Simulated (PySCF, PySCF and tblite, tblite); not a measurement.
# C7H10O: a path driven as rotation about a bond, and NMR exchange

How fast is rotation about a bond in C7H10O (`C[C@H](O)C1C=CC=C1`), and when do the exchanging lines merge?

Computed with tblite 0.8.0 (tight binding) and PySCF 2.14.0 (DFT, with response routines of our own); each step states its level. Atoms count from 0 throughout.

## Step 1: The molecule as given

18 atoms, charge 0, multiplicity 1; geometry from: force field or distance geometry start.

Bonds of the start (Å): C0–C1 1.52, C0–H10 1.09, C0–H8 1.10, C0–H9 1.09, C1–C3 1.55, C1–H11 1.11, C1–O2 1.42, C3–C4 1.52, C3–C7 1.51, C3–H13 1.09, C4–C5 1.34, C4–H14 1.07, C5–C6 1.44, C5–H15 1.08, C6–C7 1.34, C6–H16 1.07, C7–H17 1.08, O2–H12 0.96.

## Step 2: GFN2-xTB relaxation, start minimum

What the job is given:

```
{"job": {"xc": "GFN2-xTB", "basis": "xTB", "kind": "relax"}, "charge": 0, "multiplicity": 1}
C     -1.614200    -0.826200    -0.528800
C     -1.297300     0.347600     0.390400
O     -1.949700     1.512500    -0.079700
C      0.212900     0.641600     0.586100
C      0.963300    -0.494600     1.271500
C      1.971900    -0.897600     0.481100
C      2.001600    -0.104900    -0.722900
C      1.008300     0.790500    -0.684100
H     -2.703600    -0.962600    -0.584200
H     -1.183500    -1.761000    -0.173700
H     -1.287900    -0.633000    -1.553400
H     -1.735600     0.127200     1.384000
H     -1.660000     1.670800    -0.984000
H      0.334000     1.553300     1.179000
H      0.716900    -0.889400     2.237000
H      2.682200    -1.678900     0.722400
H      2.733200    -0.219900    -1.501900
H      0.798500     1.517600    -1.450400
```

Started as:

```sh
> OMP_NUM_THREADS=1 python ens_run.py task.json out
```

This one command runs the whole study; its stages follow in the order run.

What it wrote:

```text
step      E/eV     max force
  0    -655.91624    1.042
  1    -655.93988    0.307
  2    -655.94743    0.282
  3    -655.95852    0.387
  4    -655.96518    0.290
  5    -655.96931    0.122
  6    -655.97129    0.103
  7    -655.97308    0.137
  8    -655.97459    0.116
  9    -655.97588    0.083
 10    -655.97708    0.076
 11    -655.97843    0.122
 12    -655.97989    0.126
 13    -655.98119    0.080
 14    -655.98218    0.068
 15    -655.98295    0.059
 16    -655.98353    0.057
 17    -655.98389    0.042
 18    -655.98409    0.030
 19    -655.98420    0.021
 20    -655.98429    0.020
 21    -655.98435    0.015
 22    -655.98440    0.016
 23    -655.98444    0.015
 24    -655.98450    0.018
 25    -655.98455    0.019
 26    -655.98460    0.019
 27    -655.98467    0.022
 28    -655.98475    0.025
 29    -655.98487    0.025
 30    -655.98500    0.026
 31    -655.98512    0.023
 32    -655.98522    0.028
 33    -655.98531    0.027
 34    -655.98539    0.018
 35    -655.98543    0.017
 36    -655.98546    0.014
 37    -655.98548    0.010
 38    -655.98550    0.012
 39    -655.98552    0.014
 40    -655.98555    0.013
 41    -655.98558    0.013
 42    -655.98560    0.013
 43    -655.98563    0.015
 44    -655.98566    0.013
 45    -655.98568    0.009
 46    -655.98570    0.009
 47    -655.98571    0.009
 48    -655.98573    0.010
 49    -655.98574    0.009
 50    -655.98575    0.008
 51    -655.98576    0.007
 52    -655.98577    0.008
 53    -655.98578    0.008
 54    -655.98579    0.006
 55    -655.98579    0.005
 56    -655.98580    0.005
 57    -655.98580    0.005
 58    -655.98580    0.004
 59    -655.98580    0.005
 60    -655.98581    0.005
 61    -655.98581    0.005
 62    -655.98581    0.005
 63    -655.98582    0.005
 64    -655.98582    0.006
 65    -655.98583    0.008
 66    -655.98584    0.010
 67    -655.98585    0.010
 68    -655.98586    0.009
 69    -655.98587    0.007
 70    -655.98588    0.008
 71    -655.98589    0.010
 72    -655.98590    0.011
 73    -655.98591    0.010
 74    -655.98593    0.011
 75    -655.98594    0.008
 76    -655.98594    0.005
 77    -655.98595    0.005
 78    -655.98595    0.005
 79    -655.98595    0.005
 80    -655.98596    0.004
 81    -655.98596    0.002
```

The energy fell by 0.070 eV, and the atoms moved 0.07 Å (root mean square).

## Step 3: Relaxed scan, rotation

What the job is given:

```
{"job": {"xc": "GFN2-xTB", "basis": "xTB", "coordinate": [["t", [0, 1, 3, 4], 0.1111111111111111], ["t", [0, 1, 3, 7], 0.1111111111111111], ["t", [0, 1, 3, 13], 0.1111111111111111], ["t", [2, 1, 3, 4], 0.1111111111111111], ["t", [2, 1, 3, 7], 0.1111111111111111], ["t", [2, 1, 3, 13], 0.1111111111111111], ["t", [11, 1, 3, 4], 0.1111111111111111], ["t", [11, 1, 3, 7], 0.1111111111111111], ["t", [11, 1, 3, 13], 0.1111111111111111]], "kind": "drive"}, "charge": 0, "multiplicity": 1}
C     -1.562215    -0.831149    -0.502596
C     -1.304240     0.375447     0.397229
O     -1.956017     1.528087    -0.078179
C      0.213184     0.623983     0.578613
C      0.929629    -0.512594     1.236969
C      1.945058    -0.914735     0.463121
C      1.980309    -0.103642    -0.736879
C      0.982925     0.788153    -0.696215
H     -2.633153    -0.988427    -0.608204
H     -1.112263    -1.721499    -0.073227
H     -1.130693    -0.667194    -1.488593
H     -1.743151     0.196865     1.385516
H     -1.664220     1.689640    -0.983018
H      0.309936     1.532153     1.185089
H      0.631827    -0.912092     2.188764
H      2.642268    -1.706648     0.671215
H      2.708749    -0.221728    -1.519459
H      0.753306     1.538463    -1.431805
```

What it wrote:

```text
point  coordinate     E/eV
  0     69.800     -655.96243
  1     84.600     -655.90470
  2     99.700     -655.83885
  3    115.100     -655.80264
  4    130.500     -655.80966
  5    145.700     -655.85372
  6    160.700     -655.90872
  7    175.400     -655.94726
```

The highest point is number 3, 3.7 kcal/mol above the first.

## Step 4: Nudged elastic band, leg 1

Changed since step 3:

```diff
@@ -1,2 +1,2 @@
-{"job": {"xc": "GFN2-xTB", "basis": "xTB", "coordinate": [["t", [0, 1, 3, 4], 0.1111111111111111], ["t", [0, 1, 3, 7], 0.1111111111111111], ["t", [0, 1, 3, 13], 0.1111111111111111], ["t", [2, 1, 3, 4], 0.1111111111111111], ["t", [2, 1, 3, 7], 0.1111111111111111], ["t", [2, 1, 3, 13], 0.1111111111111111], ["t", [11, 1, 3, 4], 0.1111111111111111], ["t", [11, 1, 3, 7], 0.1111111111111111], ["t", [11, 1, 3, 13], 0.1111111111111111]], "kind": "drive"}, "charge": 0, "multiplicity": 1}
+{"job": {"xc": "GFN2-xTB", "basis": "xTB", "kind": "neb"}, "charge": 0, "multiplicity": 1}
 C     -1.562215    -0.831149    -0.502596
```

What it wrote:

```text
image   E - E0 / eV
  0       0.0000
  1       0.0472
  2       0.1395
  3       0.1843
  4       0.1517
  5       0.0702
  6       0.0319
```

The highest point is number 3, 4.3 kcal/mol above the first.

## Step 5: Saddle search, leg 1

What the job is given:

```
{"job": {"xc": "GFN2-xTB", "basis": "xTB", "kind": "saddle"}, "charge": 0, "multiplicity": 1}
C     -1.837688    -0.913372     0.050466
C     -1.305935     0.511063     0.213189
O     -1.545955     1.265092    -0.951077
C      0.203262     0.531397     0.622735
C      0.872934    -0.798362     0.813504
C      1.977901    -0.862413     0.061282
C      2.119527     0.372260    -0.684950
C      1.105500     1.189582    -0.380858
H     -2.865194    -0.871010    -0.305179
H     -1.820922    -1.439557     1.000023
H     -1.237514    -1.462888    -0.672571
H     -1.896821     1.021806     0.980971
H     -1.085607     0.841560    -1.685662
H      0.283075     1.089537     1.562647
H      0.511760    -1.546693     1.493643
H      2.673533    -1.681007     0.004059
H      2.927363     0.574291    -1.365304
H      0.920779     2.178713    -0.756918
```

What it wrote:

```text
step      E/eV     max force
  0    -655.80162   0.0205
  1    -655.80106   0.0262
  2    -655.80114   0.0037
  3    -655.80114   0.0010
lowest wavenumbers (cm-1): -71.3 123.4 236.4 268.3 352.5 361.9
```

Point group C1; 1 imaginary mode, 71i cm⁻¹, carried by O2, C0, C7, C4. Steps downhill from it reached both ends.

## Step 6: Shieldings, start: PBE0/pcSseg-1

What the job is given:

```
{"job": {"kind": "nmr", "xc": "PBE0", "basis": "pcSseg-1", "pop": false}, "charge": 0, "multiplicity": 1}
C     -1.562215    -0.831149    -0.502596
C     -1.304240     0.375447     0.397229
O     -1.956017     1.528087    -0.078179
C      0.213184     0.623983     0.578613
C      0.929629    -0.512594     1.236969
C      1.945058    -0.914735     0.463121
C      1.980309    -0.103642    -0.736879
C      0.982925     0.788153    -0.696215
H     -2.633153    -0.988427    -0.608204
H     -1.112263    -1.721499    -0.073227
H     -1.130693    -0.667194    -1.488593
H     -1.743151     0.196865     1.385516
H     -1.664220     1.689640    -0.983018
H      0.309936     1.532153     1.185089
H      0.631827    -0.912092     2.188764
H      2.642268    -1.706648     0.671215
H      2.708749    -0.221728    -1.519459
H      0.753306     1.538463    -1.431805
```

What it wrote:

```text
coarse grid: 14888 points
cycle   1  E = -347.3362719478  dE =  1.236e+00  |g| = 6.863e-01  |ddm| = 3.775e+00
cycle   2  E = -347.2858230049  dE =  5.045e-02  |g| = 8.845e-01  |ddm| = 1.382e+00
cycle   3  E = -347.4327862007  dE = -1.470e-01  |g| = 8.863e-02  |ddm| = 8.541e-01
cycle   4  E = -347.4340876377  dE = -1.301e-03  |g| = 3.911e-02  |ddm| = 1.045e-01
cycle   5  E = -347.4344190369  dE = -3.314e-04  |g| = 1.106e-02  |ddm| = 4.567e-02
cycle   6  E = -347.4344424481  dE = -2.341e-05  |g| = 5.293e-03  |ddm| = 1.329e-02
cycle   7  E = -347.4344494873  dE = -7.039e-06  |g| = 5.095e-04  |ddm| = 5.113e-03
final grid: 143384 points
cycle   8  E = -347.4936577959  dE = -4.489e-05  |g| = 1.040e-02  |ddm| = 4.553e-02
cycle   9  E = -347.4936403033  dE =  1.749e-05  |g| = 1.416e-02  |ddm| = 2.186e-02
cycle  10  E = -347.4936817866  dE = -4.148e-05  |g| = 1.206e-03  |ddm| = 1.314e-02
cycle  11  E = -347.4936820685  dE = -2.819e-07  |g| = 2.483e-04  |ddm| = 1.197e-03
cycle  12  E = -347.4936820798  dE = -1.129e-08  |g| = 7.098e-05  |ddm| = 2.928e-04
cycle  13  E = -347.4936820806  dE = -8.151e-10  |g| = 4.153e-05  |ddm| = 1.026e-04
cycle  14  E = -347.4936820810  dE = -4.353e-10  |g| = 6.283e-06  |ddm| = 4.065e-05
converged SCF energy = -347.4936820810

GIAO shielding tensors (ppm)
atom      isotropic    diamagn.    paramagn.     s11        s22        s33       span
  0 C      167.448     248.695     -81.247    147.982    157.393    196.970     48.987
  1 C      114.264     244.630    -130.366     87.569    107.207    148.017     60.447
  2 O      257.160     390.534    -133.374    232.337    266.164    272.979     40.642
  3 C      119.451     247.516    -128.065    104.871    118.922    134.560     29.689
  4 C       41.126     254.941    -213.816    -64.318     36.369    151.326    215.644
  5 C       47.998     253.617    -205.619    -56.241     52.394    147.841    204.082
  6 C       44.579     253.069    -208.491    -61.268     48.019    146.985    208.252
  7 C       44.361     255.303    -210.942    -63.833     36.252    160.664    224.496
  8 H       30.776      28.923       1.853     26.753     27.578     37.997     11.244
  9 H       30.737      30.623       0.114     25.034     31.699     35.479     10.445
 10 H       30.937      31.136      -0.199     26.396     32.348     34.068      7.671
 11 H       27.405      31.108      -3.703     23.623     27.218     31.375      7.752
 12 H       31.157      33.392      -2.235     23.094     29.501     40.876     17.782
 13 H       28.014      30.599      -2.584     24.705     25.567     33.771      9.066
 14 H       25.125      32.544      -7.420     23.072     25.038     27.264      4.192
 15 H       25.037      31.048      -6.010     23.416     23.943     27.752      4.336
 16 H       24.817      31.176      -6.359     23.079     23.712     27.658      4.579
 17 H       25.094      32.948      -7.854     22.611     24.811     27.859      5.247
```

Wall time 21 s (1 thread of Arm Neoverse V2, shared host); peak memory 0.85 GiB.

Key values: HOMO -6.51 eV, LUMO -0.78 eV; dipole 1.28 D.

## Step 7: Shieldings, saddle of leg 1: PBE0/pcSseg-1

What the job is given:

```
{"job": {"kind": "nmr", "xc": "PBE0", "basis": "pcSseg-1", "pop": false}, "charge": 0, "multiplicity": 1}
C     -1.865645    -0.906389     0.079423
C     -1.304347     0.510946     0.200779
O     -1.529953     1.231607    -0.987556
C      0.203673     0.517545     0.613615
C      0.876352    -0.813773     0.780145
C      1.994303    -0.852322     0.045739
C      2.137847     0.398546    -0.672329
C      1.113674     1.202358    -0.365173
H     -2.891021    -0.850197    -0.280908
H     -1.864181    -1.407114     1.042673
H     -1.276274    -1.490004    -0.625621
H     -1.886064     1.057632     0.951050
H     -1.076867     0.779309    -1.709299
H      0.282443     1.049503     1.568953
H      0.509766    -1.578649     1.438531
H      2.696146    -1.664891    -0.017987
H      2.956441     0.620904    -1.333482
H      0.923709     2.194989    -0.728553
```

What it wrote:

```text
coarse grid: 14888 points
cycle   1  E = -347.3263504766  dE =  1.224e+00  |g| = 6.886e-01  |ddm| = 3.796e+00
cycle   2  E = -347.2717865871  dE =  5.456e-02  |g| = 8.990e-01  |ddm| = 1.368e+00
cycle   3  E = -347.4232620150  dE = -1.515e-01  |g| = 9.262e-02  |ddm| = 8.520e-01
cycle   4  E = -347.4247525842  dE = -1.491e-03  |g| = 3.790e-02  |ddm| = 1.035e-01
cycle   5  E = -347.4250606768  dE = -3.081e-04  |g| = 1.167e-02  |ddm| = 4.397e-02
cycle   6  E = -347.4250875934  dE = -2.692e-05  |g| = 5.237e-03  |ddm| = 1.373e-02
cycle   7  E = -347.4250944137  dE = -6.820e-06  |g| = 5.834e-04  |ddm| = 4.941e-03
final grid: 143384 points
cycle   8  E = -347.4850219375  dE = -5.298e-05  |g| = 1.105e-02  |ddm| = 4.683e-02
cycle   9  E = -347.4850035097  dE =  1.843e-05  |g| = 1.488e-02  |ddm| = 2.163e-02
cycle  10  E = -347.4850490774  dE = -4.557e-05  |g| = 1.358e-03  |ddm| = 1.271e-02
cycle  11  E = -347.4850494403  dE = -3.628e-07  |g| = 2.770e-04  |ddm| = 1.333e-03
cycle  12  E = -347.4850494539  dE = -1.362e-08  |g| = 1.089e-04  |ddm| = 3.483e-04
cycle  13  E = -347.4850494564  dE = -2.498e-09  |g| = 4.753e-05  |ddm| = 1.310e-04
cycle  14  E = -347.4850494569  dE = -5.506e-10  |g| = 5.995e-06  |ddm| = 4.805e-05
converged SCF energy = -347.4850494569

GIAO shielding tensors (ppm)
atom      isotropic    diamagn.    paramagn.     s11        s22        s33       span
  0 C      157.489     248.335     -90.847    138.717    153.701    180.048     41.331
  1 C      115.809     242.043    -126.234     88.758    109.156    149.513     60.755
  2 O      243.830     390.497    -146.666    211.346    246.751    273.394     62.049
  3 C      122.841     249.434    -126.593    104.315    127.953    136.254     31.940
  4 C       39.616     254.328    -214.712    -72.625     38.398    153.075    225.700
  5 C       47.663     253.584    -205.922    -55.562     53.607    144.943    200.505
  6 C       47.691     254.132    -206.441    -56.170     52.385    146.858    203.029
  7 C       40.675     253.551    -212.876    -67.551     36.572    153.005    220.556
  8 H       30.317      28.548       1.769     26.212     27.887     36.853     10.642
  9 H       30.337      30.473      -0.136     26.167     28.741     36.104      9.937
 10 H       30.766      30.816      -0.050     26.696     31.647     33.955      7.259
 11 H       27.288      30.267      -2.979     24.893     26.168     30.802      5.908
 12 H       31.491      33.445      -1.954     25.063     30.367     39.043     13.981
 13 H       27.904      30.636      -2.732     24.706     25.168     33.840      9.134
 14 H       25.143      32.842      -7.699     22.309     25.352     27.769      5.460
 15 H       25.163      31.343      -6.180     23.558     24.017     27.913      4.355
 16 H       25.083      31.186      -6.103     23.417     24.049     27.784      4.367
 17 H       24.645      32.273      -7.628     22.274     24.459     27.202      4.928
```

Wall time 20 s (1 thread of Arm Neoverse V2, shared host); peak memory 0.86 GiB.

This run: HOMO -6.40 eV, LUMO -0.73 eV; dipole 1.26 D.

## Step 8: Shieldings, end: PBE0/pcSseg-1

What the job is given:

```
{"job": {"kind": "nmr", "xc": "PBE0", "basis": "pcSseg-1", "pop": false}, "charge": 0, "multiplicity": 1}
C     -2.171402    -0.643268     0.493785
C     -1.205179     0.392754    -0.084974
O     -1.123408     0.294498    -1.484671
C      0.191445     0.290762     0.576124
C      0.930867    -0.973195     0.252041
C      2.090592    -0.674635    -0.345883
C      2.215087     0.765471    -0.459290
C      1.134041     1.343214     0.076000
H     -3.144063    -0.531897     0.020498
H     -2.284140    -0.504082     1.565469
H     -1.812122    -1.652323     0.304604
H     -1.602607     1.397768     0.098628
H     -0.683941    -0.535511    -1.706130
H      0.048808     0.384994     1.657244
H      0.557042    -1.952177     0.491268
H      2.834531    -1.370196    -0.692625
H      3.059504     1.259631    -0.905043
H      0.912257     2.392086     0.137389
```

What it wrote:

```text
coarse grid: 14888 points
cycle   1  E = -347.3329784395  dE =  1.233e+00  |g| = 6.944e-01  |ddm| = 3.782e+00
cycle   2  E = -347.2739903878  dE =  5.899e-02  |g| = 9.146e-01  |ddm| = 1.356e+00
cycle   3  E = -347.4317890812  dE = -1.578e-01  |g| = 9.522e-02  |ddm| = 8.416e-01
cycle   4  E = -347.4333932202  dE = -1.604e-03  |g| = 3.903e-02  |ddm| = 1.037e-01
cycle   5  E = -347.4337169050  dE = -3.237e-04  |g| = 1.324e-02  |ddm| = 4.520e-02
cycle   6  E = -347.4337544923  dE = -3.759e-05  |g| = 5.095e-03  |ddm| = 1.547e-02
cycle   7  E = -347.4337608998  dE = -6.407e-06  |g| = 5.393e-04  |ddm| = 4.627e-03
final grid: 143384 points
cycle   8  E = -347.4935883875  dE = -5.006e-05  |g| = 1.050e-02  |ddm| = 4.652e-02
cycle   9  E = -347.4935741415  dE =  1.425e-05  |g| = 1.366e-02  |ddm| = 1.991e-02
cycle  10  E = -347.4936134772  dE = -3.934e-05  |g| = 1.314e-03  |ddm| = 1.108e-02
cycle  11  E = -347.4936138119  dE = -3.347e-07  |g| = 2.478e-04  |ddm| = 1.253e-03
cycle  12  E = -347.4936138224  dE = -1.046e-08  |g| = 9.988e-05  |ddm| = 2.723e-04
cycle  13  E = -347.4936138245  dE = -2.094e-09  |g| = 4.305e-05  |ddm| = 1.182e-04
cycle  14  E = -347.4936138249  dE = -4.550e-10  |g| = 6.167e-06  |ddm| = 4.466e-05
converged SCF energy = -347.4936138249

GIAO shielding tensors (ppm)
atom      isotropic    diamagn.    paramagn.     s11        s22        s33       span
  0 C      158.698     248.000     -89.303    138.667    151.395    186.031     47.364
  1 C      115.258     242.369    -127.111     91.551    109.121    145.101     53.550
  2 O      282.335     391.084    -108.749    252.197    287.483    307.324     55.126
  3 C      120.947     248.725    -127.778    111.069    116.893    134.878     23.808
  4 C       49.719     255.231    -205.512    -54.802     47.052    156.909    211.712
  5 C       41.700     253.744    -212.044    -66.827     45.546    146.380    213.207
  6 C       48.757     253.641    -204.884    -55.438     54.653    147.056    202.495
  7 C       35.516     253.434    -217.918    -70.130     30.060    146.618    216.748
  8 H       29.991      28.444       1.547     26.210     27.418     36.346     10.137
  9 H       30.355      29.782       0.573     26.750     27.931     36.383      9.633
 10 H       30.486      30.965      -0.479     26.290     30.454     34.712      8.422
 11 H       27.444      30.975      -3.531     24.769     26.402     31.162      6.393
 12 H       31.465      33.770      -2.305     22.908     31.333     40.153     17.246
 13 H       28.513      31.671      -3.158     24.782     26.596     34.160      9.378
 14 H       25.119      33.129      -8.010     22.941     24.608     27.808      4.867
 15 H       24.748      31.432      -6.684     22.802     23.716     27.726      4.924
 16 H       25.023      30.857      -5.834     23.459     23.878     27.733      4.274
 17 H       24.752      31.676      -6.924     22.917     24.457     26.881      3.964
```

Wall time 21 s (1 thread of Arm Neoverse V2, shared host); peak memory 0.86 GiB.

This run: HOMO -6.48 eV, LUMO -0.79 eV; dipole 1.43 D.

(Part 1 of 2 ends here.)
